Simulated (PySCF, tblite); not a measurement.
**C₃H₁₁FGeSi: geometry, infrared bands and NMR shifts**

Aim: predict the infrared bands and NMR shifts of C₃H₁₁FGeSi (`CC[Si@H](F)[GeH2][CH3]`).

The runs use tblite 0.8.0 and PySCF 2.14.0, with density-fitted response routines of our own; the level of theory stands in each step. All values are computed, except where a source is named. Atoms are numbered from 0 throughout.

## Step 1: The starting structure

17 atoms, charge 0, multiplicity 1; geometry from: force field or distance geometry start.

Bonds of the start (Å): C0–C1 1.52, C1–Si2 1.87, Si2–F3 1.68, Si2–Ge4 2.31, Ge4–C5 1.94, C0–H6 1.11, C0–H7 1.11, C0–H8 1.11, C1–H9 1.12, C1–H10 1.11, Si2–H11 1.48, Ge4–H12 1.55, Ge4–H13 1.56, C5–H14 1.10, C5–H15 1.12, C5–H16 1.12.

## Step 2: Relaxing the molecule with GFN2-xTB

The job: settings as JSON, then the geometry in Å.

```
{"job": {"kind": "relax", "xc": "GFN2-xTB", "basis": "xTB"}, "charge": 0, "multiplicity": 1}
C     -2.002600     0.261300     1.010600
C     -1.499500    -0.792100     0.038500
Si    -0.406100    -0.039800    -1.278700
F      0.068800    -1.231800    -2.367700
Ge     1.455500     0.919000    -0.310500
C      2.318600    -0.398400     0.814100
H     -2.664100    -0.210400     1.767500
H     -1.159100     0.762400     1.539500
H     -2.598600     1.025100     0.465600
H     -0.904500    -1.551400     0.611000
H     -2.356400    -1.307500    -0.439100
H     -1.178900     0.988800    -2.006500
H      1.022400     2.136700     0.553700
H      2.440200     1.382000    -1.429200
H      2.614000    -1.266300     0.206600
H      1.616200    -0.718800     1.622900
H      3.227000     0.053400     1.284300
```

Run with:

```sh
> OMP_NUM_THREADS=1 python probes_run.py task.json out
```

One launch serves the whole session: the jobs run in the order shown.

What it wrote:

```text
step      E/eV     max force
  0    -556.86594    1.406
  1    -556.99549    0.807
  2    -557.04804    0.490
  3    -557.07047    0.522
  4    -557.10111    0.384
  5    -557.11085    0.329
  6    -557.12805    0.442
  7    -557.14037    0.423
  8    -557.14963    0.213
  9    -557.15376    0.120
 10    -557.15635    0.098
 11    -557.15838    0.128
 12    -557.16015    0.106
 13    -557.16146    0.083
 14    -557.16245    0.072
 15    -557.16320    0.061
 16    -557.16382    0.062
 17    -557.16443    0.061
 18    -557.16515    0.066
 19    -557.16599    0.082
 20    -557.16677    0.067
 21    -557.16735    0.066
 22    -557.16779    0.059
 23    -557.16818    0.055
 24    -557.16854    0.056
 25    -557.16886    0.046
 26    -557.16918    0.058
 27    -557.16957    0.061
 28    -557.17007    0.081
 29    -557.17058    0.072
 30    -557.17101    0.048
 31    -557.17136    0.049
 32    -557.17173    0.078
 33    -557.17216    0.087
 34    -557.17254    0.059
 35    -557.17279    0.039
 36    -557.17295    0.039
 37    -557.17313    0.052
 38    -557.17337    0.056
 39    -557.17362    0.039
 40    -557.17381    0.035
 41    -557.17393    0.025
 42    -557.17404    0.037
 43    -557.17416    0.033
 44    -557.17426    0.029
 45    -557.17432    0.023
 46    -557.17438    0.019
 47    -557.17445    0.026
 48    -557.17455    0.028
 49    -557.17463    0.021
 50    -557.17468    0.015
 51    -557.17473    0.016
 52    -557.17479    0.025
 53    -557.17486    0.027
 54    -557.17493    0.021
 55    -557.17498    0.016
 56    -557.17503    0.023
 57    -557.17510    0.033
 58    -557.17518    0.030
 59    -557.17525    0.017
 60    -557.17530    0.018
 61    -557.17535    0.024
 62    -557.17542    0.034
 63    -557.17551    0.033
 64    -557.17560    0.021
 65    -557.17566    0.015
 66    -557.17570    0.017
 67    -557.17575    0.024
 68    -557.17583    0.026
 69    -557.17594    0.031
 70    -557.17603    0.024
 71    -557.17608    0.015
 72    -557.17610    0.014
 73    -557.17613    0.012
 74    -557.17615    0.012
 75    -557.17619    0.013
 76    -557.17622    0.011
 77    -557.17625    0.014
 78    -557.17627    0.014
 79    -557.17629    0.014
 80    -557.17631    0.012
 81    -557.17633    0.012
 82    -557.17634    0.010
 83    -557.17636    0.008
```

Along the way: (not every step is listed)

```
step  energy from step 0 (eV)  largest force (eV/Å)
   0                   0.0000                1.4056
   1                  -0.1295                0.8074
   2                  -0.1821                0.4900
   3                  -0.2045                0.5221
   4                  -0.2352                0.3844
   5                  -0.2449                0.3288
   6                  -0.2621                0.4419
   7                  -0.2744                0.4226
   8                  -0.2837                0.2126
  15                  -0.2973                0.0606
  22                  -0.3018                0.0589
  29                  -0.3046                0.0719
  36                  -0.3070                0.0389
  43                  -0.3082                0.0329
  50                  -0.3087                0.0146
  57                  -0.3092                0.0327
  64                  -0.3097                0.0213
  71                  -0.3101                0.0151
  78                  -0.3103                0.0136
  79                  -0.3103                0.0144
  80                  -0.3104                0.0117
  81                  -0.3104                0.0121
  82                  -0.3104                0.0103
  83                  -0.3104                0.0079
```

Close pairs (by a distance rule), those that changed most:

```
   bond  before (Å)  after (Å)  change (Å)
 Si2–F3       1.683      1.621      -0.062
Ge4–H13       1.561      1.508      -0.053
Ge4–H12       1.555      1.511      -0.044
 Ge4–C5       1.935      1.975      +0.039
Si2–Ge4       2.307      2.339      +0.032
 C5–H16       1.118      1.087      -0.031
 C1–Si2       1.870      1.900      +0.030
 C5–H15       1.118      1.088      -0.030
```

The next job starts from the end point, and lists it.

## Step 3: Harmonic vibrations with GFN2-xTB

The job: settings as JSON, then the geometry in Å.

```
{"job": {"kind": "ir", "xc": "GFN2-xTB", "basis": "xTB"}, "charge": 0, "multiplicity": 1}
C     -2.045799     0.212642     1.049353
C     -1.617537    -0.785275    -0.019866
Si    -0.465984     0.002985    -1.309435
F     -0.016724    -1.191576    -2.308163
Ge     1.468118     0.885872    -0.335045
C      2.428646    -0.345324     0.873596
H     -2.665762    -0.265149     1.805820
H     -1.174654     0.642701     1.545071
H     -2.617322     1.024965     0.605768
H     -1.106994    -1.625094     0.457948
H     -2.502944    -1.199322    -0.504495
H     -1.183755     0.911087    -2.199810
H      1.179591     2.142009     0.452764
H      2.465243     1.371694    -1.356825
H      2.727068    -1.244486     0.339268
H      1.797860    -0.645257     1.707701
H      3.323949     0.119558     1.278905
```

What it wrote:

```text
mode    cm-1     km/mol
  1      17.5      0.66
  2      51.0      0.56
  3      87.1      1.81
  4     102.8      1.54
  5     137.3      2.60
  6     156.2     11.89
  7     184.2      6.98
  8     245.9      3.96
  9     288.2      6.53
 10     344.0     29.44
 11     360.2     11.33
 12     572.7     11.32
 13     580.7     62.14
 14     607.6    181.26
 15     628.1    139.97
 16     650.3    119.49
 17     709.8     85.05
 18     743.4    223.48
 19     790.5    185.01
 20     815.1    122.63
 21     830.2    122.01
 22     878.4    190.20
 23     973.1     15.19
 24    1016.5      4.79
 25    1077.0      7.10
 26    1231.9      2.86
 27    1282.3      4.83
 28    1329.3      2.22
 29    1419.5      0.93
 30    1464.3      0.23
 31    1464.9      0.33
 32    1477.4      1.90
 33    1503.2      1.97
 34    1511.4      3.63
 35    1908.0    387.40
 36    1969.8    584.84
 37    2261.1    305.51
 38    2956.5     31.91
 39    2980.7     12.48
 40    2993.3     75.56
 41    3003.4     29.84
 42    3008.4     22.88
 43    3012.3     14.60
 44    3020.7     40.51
 45    3033.1     31.16
```

The strongest bands and the atoms that carry them (share of the mass-weighted mode):

```
cm⁻¹  km/mol                         atoms
 608   181.3                      H11 76 %
 628   140.0  H12 41 %, H13 30 %, H16 13 %
 743   223.5    H10 25 %, H9 22 %, C1 16 %
 790   185.0             F3 46 %, Si2 39 %
 878   190.2            H12 49 %, H13 46 %
1908   387.4            H12 62 %, H13 37 %
1970   584.8            H13 62 %, H12 37 %
2261   305.5                      H11 97 %
```

## Step 4: Nuclear shieldings: PBE0/pcSseg-1

Same as in step 3 but for these lines:

```diff
@@ -1,2 +1,2 @@
-{"job": {"kind": "ir", "xc": "GFN2-xTB", "basis": "xTB"}, "charge": 0, "multiplicity": 1}
+{"job": {"kind": "nmr", "xc": "PBE0", "basis": "pcSseg-1"}, "charge": 0, "multiplicity": 1}
 C     -2.045799     0.212642     1.049353
```

Method: GIAO PBE0/pcSseg-1 NMR shielding, non-relativistic, gas phase.

What it wrote:

```text
coarse grid: 61864 points
cycle   1  E = -2586.3447626579  dE = -4.408e-01  |g| = 1.048e+00  |ddm| = 3.637e+00
cycle   2  E = -2586.2443631965  dE =  1.004e-01  |g| = 1.264e+00  |ddm| = 1.493e+00
cycle   3  E = -2586.4601251783  dE = -2.158e-01  |g| = 1.631e-01  |ddm| = 1.024e+00
cycle   4  E = -2586.4637465756  dE = -3.621e-03  |g| = 5.843e-02  |ddm| = 1.535e-01
cycle   5  E = -2586.4641937731  dE = -4.472e-04  |g| = 7.672e-03  |ddm| = 4.620e-02
cycle   6  E = -2586.4642091241  dE = -1.535e-05  |g| = 2.145e-03  |ddm| = 1.029e-02
cycle   7  E = -2586.4642101777  dE = -1.054e-06  |g| = 5.737e-04  |ddm| = 2.083e-03
final grid: 129288 points
cycle   8  E = -2586.4641619176  dE = -6.520e-08  |g| = 7.087e-04  |ddm| = 2.003e-03
cycle   9  E = -2586.4641618811  dE =  3.649e-08  |g| = 8.713e-04  |ddm| = 1.222e-03
cycle  10  E = -2586.4641620172  dE = -1.360e-07  |g| = 3.582e-05  |ddm| = 6.237e-04
cycle  11  E = -2586.4641620175  dE = -3.647e-10  |g| = 1.188e-05  |ddm| = 5.586e-05
converged SCF energy = -2586.4641620175

GIAO shielding tensors (ppm)
atom      isotropic    diamagn.    paramagn.     s11        s22        s33       span
  0 C      179.844     248.852     -69.008    173.019    179.778    186.736     13.717
  1 C      174.513     254.559     -80.046    160.715    175.173    187.650     26.935
  2 Si     312.874     877.799    -564.925    242.520    312.978    383.124    140.604
  3 F      395.841     468.179     -72.338    360.948    385.731    440.845     79.897
  4 Ge    1615.623    2759.991   -1144.368   1544.110   1563.334   1739.424    195.314
  5 C      197.236     251.913     -54.678    194.651    197.668    199.389      4.738
  6 H       30.336      28.708       1.628     25.510     27.325     38.173     12.663
  7 H       30.950      32.385      -1.435     25.168     31.697     35.985     10.817
  8 H       30.967      29.851       1.116     26.724     28.516     37.660     10.936
  9 H       30.499      33.171      -2.672     27.283     28.660     35.554      8.271
 10 H       30.281      29.752       0.529     25.334     28.310     37.199     11.864
 11 H       26.020      28.777      -2.757     23.084     24.277     30.699      7.615
 12 H       28.200      31.241      -3.041     22.255     22.875     39.469     17.214
 13 H       28.113      30.259      -2.145     21.272     22.786     40.281     19.009
 14 H       31.302      30.742       0.560     25.829     28.497     39.580     13.750
 15 H       31.419      32.454      -1.035     25.437     29.600     39.219     13.782
 16 H       31.257      28.731       2.526     25.487     27.795     40.490     15.002
```

It took 55 s on 1 thread of Arm Neoverse N1, shared host; peak memory 0.9 GiB.

The references, computed at this level on geometries of the same kind, shield at (ppm): ¹H TMS 31.72, ¹³C TMS 186.9, ²⁹Si TMS 349.2, ¹⁹F CFCl3 170.9, ⁷³Ge GeMe4 1331. Their shielding less the atom's gives the shift. The references are single molecules in the gas phase, so shifts against H2O, NH3, PH3, H3PO4 or CFCl3 are not on the usual liquid scales and can be off by tens of ppm. Atoms listed in one row are averaged.

```
        atoms                               environment  σ (ppm)  δ (ppm)
           C1                      sp3 CH2 bonded to Si    174.5     12.4
           C0                             methyl carbon    179.8      7.1
           C5                methyl carbon bonded to Ge    197.2    -10.3
          H11  hydrogen on a silicon bonded to C, F, Ge    26.02     5.70
          H13   hydrogen on a germanium bonded to C, Si    28.11     3.60
          H12   hydrogen on a germanium bonded to C, Si    28.20     3.52
          H10       hydrogen on an sp3 CH2 bonded to Si    30.28     1.44
           H9       hydrogen on an sp3 CH2 bonded to Si    30.50     1.22
   H6, H7, H8               hydrogen on a methyl carbon    30.75     0.97
H14, H15, H16  hydrogen on a methyl carbon bonded to Ge    31.33     0.39
          Si2             silicon bonded to C, F, Ge, H    312.9     36.3
           F3                     fluorine bonded to Si    395.8   -224.9
          Ge4            germanium bonded to C, Si, 2 H     1616     -285
```

The run also stored atomic charges by several schemes (e):

```
atoms  Mulliken    IAO  Hirshfeld  ESP fit
   C0     -0.32  -0.41      -0.12    -0.26
   C1     -0.59  -0.55      -0.16     0.03
  Si2      1.01   0.97       0.36     0.35
   F3     -0.43  -0.54      -0.22    -0.30
  Ge4     -0.14   0.31       0.24     0.34
   C5     -0.54  -0.66      -0.20    -0.37
```

Mayer bond orders: C0–C1 1.04, C1–Si2 0.91, Si2–F3 0.91, Si2–Ge4 0.86, Ge4–C5 0.99.

## Step 5: Results

| quantity | value |
| --- | --- |
| strongest single infrared mode (GFN2-xTB) | 1970 cm⁻¹, 585 km/mol |
| zero-point energy (GFN2-xTB) | 79.6 kcal/mol |
| ¹³C shifts against TMS (PBE0/pcSseg-1) | 12.4, 7.1, -10.3 ppm |
| ¹H shifts against TMS (PBE0/pcSseg-1, means over atoms taken as alike) | 5.70, 3.60, 3.52, 1.44, 1.22, 0.97, 0.39 ppm |
| ²⁹Si shifts against TMS (PBE0/pcSseg-1) | 36.3 ppm |
| ¹⁹F shifts against CFCl3 (PBE0/pcSseg-1) | -224.9 ppm |
| ⁷³Ge shifts against GeMe4 (PBE0/pcSseg-1) | -285 ppm |

What this shows: The optimisation took 83 steps and gained 0.310 eV; among the close pairs (by a distance rule), Si2–F3 changed most, from 1.683 to 1.621 Å. All 45 modes are real, so the xTB geometry is a minimum. The strongest single mode, at 1970 cm⁻¹, moves mainly H13 and H12. GFN2-xTB is a fitted tight-binding method: band positions and strengths are rough. Its intensities can rank the bands wrongly. At PBE0/pcSseg-1: The largest span, 195 ppm, is at Ge4, where the paramagnetic term is -1144 ppm. Spin-orbit coupling is left out, which matters for shieldings and couplings at and beside the heavy atoms.
